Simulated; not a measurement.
# Alloy of GaAs and InAs (51 of 64 Ga sites exchanged), 128 atoms

Aim: relax the alloy cell and compare the gap by PBEsol, PBE, r²SCAN and HSE06.

Method: density functional theory, PAW datasets, plane waves.

1 further run of the same task is left out (it didn't finish).

### 1 The system as built

128 atoms (51 In, 13 Ga, 64 As); a = 16.976 Å, b = 16.976 Å, c = 16.976 Å, α = 60.00°, β = 60.00°, γ = 60.00°. All atoms were shaken off their sites by about 0.02 Å along each axis.

The runs, in order: (2) PBEsol cell relaxation at the single k point (½, ½, ½), on 1 × NVIDIA GB300 Max-Q with 32 threads of Arm Neoverse-V2; (3) PBE single point at the Γ point alone, on 1 × NVIDIA GB300 Max-Q with 32 threads of Arm Neoverse-V2; (4) r²SCAN single point at the Γ point alone, on 1 × NVIDIA GB300 Max-Q with 32 threads of Arm Neoverse-V2; (5) HSE06 single point at the Γ point alone, on 1 × NVIDIA GB300 Max-Q with 32 threads of Arm Neoverse-V2.

### 2 Relaxing cell and atoms with PBEsol

File in.yaml:

```yaml
crystal:
  lattice:
    - [0.000000, 12.003740, 12.003740]
    - [12.003740, 0.000000, 12.003740]
    - [12.003740, 12.003740, 0.000000]
  atoms:
    - { symbol: In, position: [0.000399, 0.001375, 0.999045] }
    - { symbol: In, position: [0.500770, 0.000845, 0.997755] }
    - { symbol: In, position: [0.998653, 0.502295, 0.999488] }
    - { symbol: In, position: [0.249310, 0.249945, 0.250487] }
    - { symbol: In, position: [0.499487, 0.502448, 0.996591] }
    - { symbol: In, position: [0.752019, 0.248426, 0.249369] }
    - { symbol: In, position: [0.001009, 0.498446, 0.499713] }
    - { symbol: In, position: [0.247370, 0.751607, 0.251779] }
    - { symbol: In, position: [0.247503, 0.250839, 0.751513] }
    - { symbol: In, position: [0.501351, 0.501119, 0.497966] }
    - { symbol: In, position: [0.750004, 0.750943, 0.250258] }
    - { symbol: In, position: [0.249929, 0.750522, 0.748181] }
    - { symbol: In, position: [0.750080, 0.750031, 0.746886] }
    - { symbol: In, position: [0.001235, 0.000348, 0.249384] }
    - { symbol: In, position: [0.501573, 0.998670, 0.249070] }
    - { symbol: In, position: [0.751897, 0.248936, 0.999860] }
    - { symbol: In, position: [0.997145, 0.499497, 0.250247] }
    - { symbol: In, position: [0.251292, 0.749522, 0.999682] }
    - { symbol: In, position: [0.250103, 0.249401, 0.500914] }
    - { symbol: In, position: [0.500290, 0.498708, 0.251442] }
    - { symbol: In, position: [0.500849, 0.997774, 0.750805] }
    - { symbol: In, position: [0.752220, 0.248121, 0.501504] }
    - { symbol: In, position: [0.999809, 0.498729, 0.748506] }
    - { symbol: In, position: [0.248293, 0.749846, 0.501590] }
    - { symbol: In, position: [0.496941, 0.499469, 0.751644] }
    - { symbol: In, position: [0.000777, 0.250990, 0.998810] }
    - { symbol: In, position: [0.251651, 0.998444, 0.247861] }
    - { symbol: In, position: [0.749086, 0.998212, 0.250429] }
    - { symbol: In, position: [0.999257, 0.750561, 0.002066] }
    - { symbol: In, position: [0.997616, 0.250437, 0.498461] }
    - { symbol: In, position: [0.254317, 0.499661, 0.248783] }
    - { symbol: In, position: [0.500455, 0.747895, 0.001326] }
    - { symbol: In, position: [0.251530, 0.998600, 0.747402] }
    - { symbol: In, position: [0.500217, 0.252526, 0.498033] }
    - { symbol: In, position: [0.749516, 0.499502, 0.251595] }
    - { symbol: In, position: [0.748994, 0.000719, 0.751532] }
    - { symbol: In, position: [0.247969, 0.499379, 0.753656] }
    - { symbol: In, position: [0.500268, 0.752969, 0.498906] }
    - { symbol: In, position: [0.749511, 0.498438, 0.752121] }
    - { symbol: In, position: [0.747884, 0.001824, 0.001411] }
    - { symbol: In, position: [0.252573, 0.999089, 0.498409] }
    - { symbol: In, position: [0.499984, 0.249016, 0.251126] }
    - { symbol: In, position: [0.749323, 0.500964, 0.998044] }
    - { symbol: In, position: [0.000148, 0.750824, 0.248798] }
    - { symbol: In, position: [0.001573, 0.249106, 0.750031] }
    - { symbol: In, position: [0.250348, 0.499633, 0.500361] }
    - { symbol: In, position: [0.500690, 0.749079, 0.250515] }
    - { symbol: In, position: [0.500095, 0.250544, 0.747918] }
    - { symbol: In, position: [0.749316, 0.500234, 0.499726] }
    - { symbol: In, position: [0.999890, 0.750284, 0.750204] }
    - { symbol: In, position: [0.500788, 0.751926, 0.749762] }
    - { symbol: Ga, position: [0.002435, 0.996731, 0.499366] }
    - { symbol: Ga, position: [0.500621, 0.998955, 0.500837] }
    - { symbol: Ga, position: [0.749205, 0.249194, 0.750236] }
    - { symbol: Ga, position: [0.247402, 0.249601, 0.000686] }
    - { symbol: Ga, position: [0.000237, 0.997506, 0.750388] }
    - { symbol: Ga, position: [0.749694, 0.751551, 0.999830] }
    - { symbol: Ga, position: [0.751029, 0.750072, 0.497972] }
    - { symbol: Ga, position: [0.498366, 0.250405, 0.998973] }
    - { symbol: Ga, position: [0.998199, 0.751995, 0.500332] }
    - { symbol: Ga, position: [0.250971, 0.998630, 0.999113] }
    - { symbol: Ga, position: [0.000515, 0.247916, 0.249591] }
    - { symbol: Ga, position: [0.250835, 0.499882, 0.999329] }
    - { symbol: Ga, position: [0.750225, 0.999563, 0.500301] }
    - { symbol: As, position: [0.059521, 0.061540, 0.064130] }
    - { symbol: As, position: [0.564216, 0.063454, 0.061105] }
    - { symbol: As, position: [0.063162, 0.560725, 0.063273] }
    - { symbol: As, position: [0.063493, 0.061927, 0.564536] }
    - { symbol: As, position: [0.314348, 0.311230, 0.309656] }
    - { symbol: As, position: [0.564548, 0.565041, 0.058655] }
    - { symbol: As, position: [0.563409, 0.061291, 0.564535] }
    - { symbol: As, position: [0.812117, 0.311622, 0.310285] }
    - { symbol: As, position: [0.062674, 0.562006, 0.562123] }
    - { symbol: As, position: [0.312349, 0.811026, 0.314630] }
    - { symbol: As, position: [0.313059, 0.311563, 0.814500] }
    - { symbol: As, position: [0.562788, 0.561791, 0.566237] }
    - { symbol: As, position: [0.811244, 0.813992, 0.312630] }
    - { symbol: As, position: [0.810425, 0.312806, 0.813618] }
    - { symbol: As, position: [0.314531, 0.810883, 0.811963] }
    - { symbol: As, position: [0.811725, 0.814327, 0.812891] }
    - { symbol: As, position: [0.062194, 0.060912, 0.314942] }
    - { symbol: As, position: [0.314522, 0.311701, 0.060708] }
    - { symbol: As, position: [0.561281, 0.064874, 0.311052] }
    - { symbol: As, position: [0.810854, 0.313339, 0.062179] }
    - { symbol: As, position: [0.059662, 0.562703, 0.314342] }
    - { symbol: As, position: [0.312789, 0.812296, 0.063453] }
    - { symbol: As, position: [0.061796, 0.061868, 0.813105] }
    - { symbol: As, position: [0.313996, 0.313238, 0.561043] }
    - { symbol: As, position: [0.560971, 0.562527, 0.314139] }
    - { symbol: As, position: [0.811458, 0.810926, 0.064616] }
    - { symbol: As, position: [0.563564, 0.063809, 0.809261] }
    - { symbol: As, position: [0.810711, 0.312527, 0.564626] }
    - { symbol: As, position: [0.062472, 0.564420, 0.813536] }
    - { symbol: As, position: [0.311631, 0.811115, 0.562431] }
    - { symbol: As, position: [0.564730, 0.562416, 0.812919] }
    - { symbol: As, position: [0.811978, 0.815131, 0.562135] }
    - { symbol: As, position: [0.062575, 0.312229, 0.061438] }
    - { symbol: As, position: [0.313288, 0.063207, 0.312855] }
    - { symbol: As, position: [0.564711, 0.312266, 0.062402] }
    - { symbol: As, position: [0.811071, 0.063560, 0.313226] }
    - { symbol: As, position: [0.063367, 0.810503, 0.063831] }
    - { symbol: As, position: [0.063108, 0.312019, 0.562873] }
    - { symbol: As, position: [0.311668, 0.561836, 0.315495] }
    - { symbol: As, position: [0.565728, 0.810886, 0.062004] }
    - { symbol: As, position: [0.312330, 0.061901, 0.812713] }
    - { symbol: As, position: [0.561436, 0.310240, 0.564960] }
    - { symbol: As, position: [0.809137, 0.564381, 0.311985] }
    - { symbol: As, position: [0.811812, 0.061903, 0.813845] }
    - { symbol: As, position: [0.060334, 0.815144, 0.562913] }
    - { symbol: As, position: [0.315949, 0.563474, 0.812695] }
    - { symbol: As, position: [0.563503, 0.813204, 0.561549] }
    - { symbol: As, position: [0.811924, 0.563119, 0.814170] }
    - { symbol: As, position: [0.312011, 0.064355, 0.061912] }
    - { symbol: As, position: [0.813171, 0.064837, 0.060080] }
    - { symbol: As, position: [0.059808, 0.313283, 0.313586] }
    - { symbol: As, position: [0.314088, 0.562688, 0.060222] }
    - { symbol: As, position: [0.313446, 0.062278, 0.562802] }
    - { symbol: As, position: [0.564201, 0.310279, 0.312633] }
    - { symbol: As, position: [0.810860, 0.564484, 0.063269] }
    - { symbol: As, position: [0.811866, 0.065210, 0.562059] }
    - { symbol: As, position: [0.062354, 0.812833, 0.312933] }
    - { symbol: As, position: [0.062991, 0.312849, 0.813311] }
    - { symbol: As, position: [0.314382, 0.564811, 0.560690] }
    - { symbol: As, position: [0.561526, 0.814423, 0.309952] }
    - { symbol: As, position: [0.562605, 0.310589, 0.813466] }
    - { symbol: As, position: [0.813692, 0.561504, 0.563959] }
    - { symbol: As, position: [0.062467, 0.812964, 0.812079] }
    - { symbol: As, position: [0.564302, 0.811285, 0.812502] }
kpoints:
  mp_grid: { grid: [1, 1, 1], shift: [0.5, 0.5, 0.5] }
hamiltonian:
  xc: pbesol
scf:
  occupations: { method: fermi_dirac, width: 0.01 }
relax:
  f_tol: 0.03
  max_steps: 80
  escape_saddle: false
  adjacent_minimum: "off"
  cell: { fix: [shape] }
output:
  forces: true
  eigenvalues: true
  populations: true
```

Started as:

```
$ dft run in.yaml --threads 32 --pin off --max-ram 171000MiB --runs-dir r --events-out ev --progress --plain --backend cuda --devices 0,
```

Output:

```text
Pseudopotentials: kind: paw
Functional definition: PBEsol
  exchange = pbesol_x
  correlation = pbesol_c
Crystal: 128 atoms, lattice volume = 3459.232 Å³
Basis set: ecut = 420 eV, 67529 PW (Γ), exchange–correlation on 240×240×240 points (8 copies of the dense FFT grid, shifted against one another)
Bands: 1076, of which v1, the nominal top of the filled ones, is band 896 counted from 1 (895 counted from 0)
Symmetry: 1 space group operations
Space group: P1 (ITA 1), of the structure as read, at distance tolerance 1.5e-4 Å
k-points: 1
Non-local potential: In, projectors of the file, l = 0: 2, l = 1: 2, l = 2: 2, l = 3: 2
Non-local potential: Ga, projectors of the file, l = 0: 2, l = 1: 2, l = 2: 3, l = 3: 1
Non-local potential: As, projectors of the file, l = 0: 2, l = 1: 2, l = 2: 3, l = 3: 1
PAW form: soft (Blöchl's): semilocal exchange-correlation on the pseudo side does not see the compensation charge
PAW frozen core: In, regenerated for the run's functional, and the local potential with it (the file was generated under x = pbe(κ = 0.804, μ = 0.2195149727645171), c = pbe(β = 0.06672455060314922))
PAW frozen core: Ga, regenerated for the run's functional, and the local potential with it (the file was generated under x = pbe(κ = 0.804, μ = 0.2195149727645171), c = pbe(β = 0.06672455060314922))
PAW frozen core: As, regenerated for the run's functional, and the local potential with it (the file was generated under x = pbe(κ = 0.804, μ = 0.2195149727645171), c = pbe(β = 0.06672455060314922))
PAW one-centre angular grid: In, 590 points (default); XC on 64 Gauss nodes
PAW one-centre angular grid: Ga, 590 points (default); XC on 64 Gauss nodes
PAW one-centre angular grid: As, 590 points (default); XC on 64 Gauss nodes
Initial density: superposition of atomic densities (neutral atoms: chi_scale 0, normalization atom), corrected by the library's trained network
Initial wavefunctions: pseudopotential atomic-orbital guess
Functional: x = pbesol(κ = 0.804, μ = 0.12345679012345678), c = pbesol(β = 0.046)
SCF iter   1: F=—  HF=-638514.663968 eV  |F-HF|=—  |Δ(HF+E_count)|=         —  Δρ=4.76e-3  dr2=1.15e0  ethr=1.77e-3  ⟨swp⟩=6.0  Hψ=4148  notcnv=0  defer=16
preconditioner: auto → Resta (q_TF=auto, 2.445 Å⁻¹)  ε∞=3.4  [insulator: Δε(μ)=0.991 eV  Ē_g=13.785 eV  σ=0.010 eV  W_gap=1.00  n_scr=868 (ndim 8)  ℏωp=21.4 eV  f_vac=0.106  D(μ)=0.00/eV (n_scr^D=0)  ε∞_Penn≈3.4]
SCF iter   2: F=—  HF=-638514.323933 eV  |F-HF|=—  |Δ(HF+E_count)|=   3.40e-1  Δρ=2.13e-3  dr2=2.33e-1  ethr=6.43e-5  ⟨swp⟩=3.0  Hψ=2137  notcnv=0  defer=176
SCF iter   3: F=—  HF=-638514.282917 eV  |F-HF|=—  |Δ(HF+E_count)|=   4.10e-2  Δρ=5.89e-4  dr2=2.34e-2  ethr=1.30e-5  ⟨swp⟩=2.0  Hψ=1158  notcnv=0  defer=176
SCF iter   4: F=—  HF=-638514.290334 eV  |F-HF|=—  |Δ(HF+E_count)|=   7.42e-3  Δρ=2.43e-4  dr2=3.85e-3  ethr=1.30e-6  ⟨swp⟩=2.0  Hψ=1800  notcnv=0  defer=176
SCF iter   5: F=—  HF=-638514.282039 eV  |F-HF|=—  |Δ(HF+E_count)|=   8.29e-3  Δρ=8.76e-5  dr2=1.09e-3  ethr=2.15e-7  ⟨swp⟩=2.0  Hψ=1796  notcnv=0  defer=176
SCF iter   6: F=—  HF=-638514.282082 eV  |F-HF|=—  |Δ(HF+E_count)|=   4.30e-5  Δρ=3.22e-5  dr2=4.73e-5  ethr=6.10e-8  ⟨swp⟩=2.0  Hψ=1784  notcnv=0  defer=176
SCF iter   7: F=—  HF=-638514.288891 eV  |F-HF|=—  |Δ(HF+E_count)|=   6.81e-3  Δρ=1.13e-5  dr2=5.25e-6  ethr=2.64e-9  ⟨swp⟩=2.0  Hψ=1796  notcnv=0  defer=176
SCF iter   8: F=—  HF=-638514.288894 eV  |F-HF|=—  |Δ(HF+E_count)|=   3.24e-6  Δρ=3.75e-6  dr2=6.28e-7  ethr=2.93e-10  ⟨swp⟩=2.0  Hψ=1796  notcnv=0  defer=176
SCF iter   9: F=-638514.288894 eV  HF=-638514.288894 eV  |F-HF|=8.92e-8  |Δ(HF+E_count)|=   2.99e-7  Δρ=1.24e-6  dr2=5.05e-8  ethr=5.58e-12  ⟨swp⟩=12.0  Hψ=6495  notcnv=0
SCF 1 converged in 9 iterations: F = -638514.288894 eV  dr2 = 5.05e-8
relax step   1: F+E_penalty+E_count = -638514.28889417 eV  Δ(F+E_penalty+E_count) = +0.000e0 eV  max|allowed force component| = 1.486e0 eV/Å  Δτ_max = 0.0000 Å  P = +0.455 GPa  Ω = 3459.232 Å³  fix = [alpha, beta, gamma, b/a, c/a]  reactions: b/a -0.008, c/a +0.079 GPa; alpha +0.588, beta +0.564, gamma +0.519 GPa/rad  (9 SCF iters, dr2 threshold 1.00e-7 eV, accepted)
[... 14 lines left out ...]
relax step   2: F+E_penalty+E_count = -638517.73010567 eV  Δ(F+E_penalty+E_count) = -3.441e0 eV  max|allowed force component| = 2.093e-1 eV/Å  Δτ_max = 0.1948 Å  P = -0.451 GPa  Ω = 3483.677 Å³  energy of the carried Pulay correction = -4.657e-3 eV  fix = [alpha, beta, gamma, b/a, c/a]  reactions: b/a -0.004, c/a -0.003 GPa; alpha +0.433, beta +0.432, gamma +0.442 GPa/rad  (7 SCF iters, dr2 thresh [...]
[... 6 lines left out ...]
relax step   3: F+E_penalty+E_count = -638517.91975161 eV  Δ(F+E_penalty+E_count) = -1.896e-1 eV  max|allowed force component| = 7.715e-2 eV/Å  Δτ_max = 0.0587 Å  P = +0.048 GPa  Ω = 3451.334 Å³  energy of the carried Pulay correction = +1.512e-3 eV  fix = [alpha, beta, gamma, b/a, c/a]  reactions: b/a -0.009, c/a +0.022 GPa; alpha +0.464, beta +0.455, gamma +0.449 GPa/rad  (7 SCF iters, dr2 thres [...]
[... 10 lines left out ...]
relax step   4: F+E_penalty+E_count = -638517.93245650 eV  Δ(F+E_penalty+E_count) = -1.270e-2 eV  max|allowed force component| = 2.232e-2 eV/Å  Δτ_max = 0.0156 Å  P = +0.013 GPa  Ω = 3453.413 Å³  energy of the carried Pulay correction = +1.114e-3 eV  fix = [alpha, beta, gamma, b/a, c/a]  reactions: b/a -0.006, c/a +0.017 GPa; alpha +0.458, beta +0.449, gamma +0.448 GPa/rad  (6 SCF iters, dr2 thres [...]
[... 10 lines left out ...]
relax step   5: F+E_penalty+E_count = -638517.93125692 eV  Δ(F+E_penalty+E_count) = +1.200e-3 eV  max|allowed force component| = 2.232e-2 eV/Å  Δτ_max = 0.0000 Å  P = +0.013 GPa  Ω = 3453.413 Å³  fix = [alpha, beta, gamma, b/a, c/a]  reactions: b/a -0.006, c/a +0.017 GPa; alpha +0.458, beta +0.449, gamma +0.448 GPa/rad  stress off target by 1.25e-2 GPa on what of the cell is left free  SCF on the [...]
SCF converged after 5 iterations
Free energy (F): -638517.931257 eV
Harris-Foulkes:  -638517.931257 eV  (|F-HF|=0.00e0)
Internal energy: -638517.931257 eV  (E = F + TS)
E sigma→0 (E₀):  -638517.931257 eV
Fermi energy:    7.944494 eV
--- Per-component energies (eV) ---
  E_band       = -20502.397144
  E_kinetic    = 20533.795857
  E_local      = -220593.874644  (includes V_loc(G=0)·N_el)
  E_nonlocal   = -18436.544278
  E_hartree    = 107480.007460
  E_xc         = -16795.707389
  E_vxc        = -10900.418986  (∫ρ·V_xc dr)
  E_paw        = -348421.090443  (= ΣΔE_a)
  E_vpaw       = -6065.369928  (= ΣTr[D̂ρ^β])
  E_aug_tail   = 0.000356  (compensation charges beyond the density's cutoff)
  E_ewald      = -162369.619350
  E_core_change = 85.101175  (= ΣΔE_core)
  E_smearing   = -0.000000  (= −TS)
  E_closure    = 0.000000  (closes the sum)
  Σ components = -638517.931257   (vs F -638517.931257, Δ=0.00e0)
--- Forces (eV/Å), atoms counted from 1 ---
  atom   1  In     0.00063645    -0.00444261    -0.00131552
  atom   2  In    -0.00201347     0.00005283     0.00448402
[... 7 atoms left out ...]
  atom  10  In    -0.00652794    -0.00821914    -0.01047999
[... 2 atoms left out ...]
  atom  13  In     0.01297852     0.01560498    -0.01242180
[... 25 atoms left out ...]
  atom  39  In    -0.00045026    -0.01495757     0.00172831
[... 12 atoms left out ...]
  atom  52  Ga    -0.00865592    -0.00766060    -0.01535313
[... 6 atoms left out ...]
  atom  59  Ga    -0.01069745    -0.01270176    -0.00541012
[... 3 atoms left out ...]
  atom  63  Ga    -0.01812777    -0.00718580    -0.00465182
  atom  64  Ga    -0.02231991     0.00087183    -0.01129312
[... 34 atoms left out ...]
  atom  99  As     0.01060747     0.00760082     0.00936883
[... 29 atoms left out ...]
  max |Σ_I F_I| component: 1.17e-6 eV/Å
--- Stress (GPa, compression-positive) ---
        0.012225      -0.512081      -0.524059
       -0.512081       0.018118      -0.528849
       -0.524059      -0.528849       0.007189
  P = ⅓ Tr σ = 0.0125 GPa (0.125 kbar)
--- Band table (eV) ---
  k-point 0: bands = [... 884 lower levels ..., "6.7569", "6.7822", "6.9360", "6.9513", "6.9840", "6.9948", "7.0193", "7.0356", "7.3856", "7.3963", "7.4211", "7.4325", "8.4534", "8.5262", "8.5982", "8.6570", "9.2328", "9.2651", "9.2806", "9.3005", "9.3126", "9.3279", "9.3328", "9.3512", ... 168 higher levels ...]
--- Relaxed structure (4 steps of the walk, 4 accepted, 1 SCFs on fresh bases) ---
  F+E_penalty+E_count = -638517.93125692 eV   max|allowed force component| = 2.232e-2 eV/Å   (the final SCF, on the basis selected at the relaxed cell)
  cell:  # Å, volume = 3453.4131 Å³
    - [5.069106204618153e-19, 11.997005176051793, 11.997005176051793]
    - [11.997005176051793, -8.828566077988205e-20, 11.997005176051793]
    - [11.997005176051793, 11.997005176051793, 5.202056535268771e-19]
  atoms:
    - { symbol: In, position: [0.0022488184220927276, 0.00031531234976438834, 0.9972923058594058] }
    - { symbol: In, position: [0.4980381794480235, 0.002527314351879084, 0.9996293442120907] }
[... 126 atoms left out; the next input holds them all, rounded ...]
--- Löwdin populations: 128 sites ---
  site symbol       q [e]
     0     In     12.7316
     1     In     12.7327
[... 126 atoms left out ...]
  spilling = 0.001305 (of n_electrons = 1792.000000)
```

It took 19 s on 1 × NVIDIA GB300 Max-Q with 32 threads of Arm Neoverse-V2, shared host; peak host memory 3.5 GiB.

The walk (solves on a freshly chosen basis count as rows, and their energies jump a little):

```csv
accepted step,energy change (eV),largest force component (eV/Å),SCF cycles,pressure (GPa)
1,0.000,1.486,9,0.46
2,-3.441,0.209,7,-0.45
3,-3.631,0.077,7,0.05
4,-3.644,0.022,6,0.01
5,-3.642,0.022,5,0.01
```

Largest shifts, less the median shift:

```csv
atom,shift (Å),dx,dy,dz
As120,0.209,-0.193,0.001,-0.079
As68,0.207,-0.055,-0.061,-0.190
As99,0.206,-0.092,-0.113,-0.145
As97,0.193,0.032,0.190,0.001
As73,0.189,0.126,-0.094,0.104
As126,0.185,0.106,-0.117,0.097
As87,0.174,-0.125,-0.099,-0.068
As72,0.173,-0.041,0.124,0.113
```

|  | before | after | change |
| --- | --- | --- | --- |
| a (Å) | 16.976 | 16.966 | -0.06 % |
| b (Å) | 16.976 | 16.966 | -0.06 % |
| c (Å) | 16.976 | 16.966 | -0.06 % |
| volume (Å³/atom) | 27.025 | 26.980 | -0.17 % |

Bonds in the relaxed cell, counted within a distance cut:

```csv
pair,count,mean (Å),spread (Å),least,most
As–Ga,52,2.484,0.016,2.455,2.521
As–In,204,2.628,0.014,2.599,2.667
```

At the single k point (½, ½, ½) the filled levels end at 7.433 eV and the empty ones begin at 8.453 eV, a spacing of 1.02 eV.

[end of part 1 of 4]
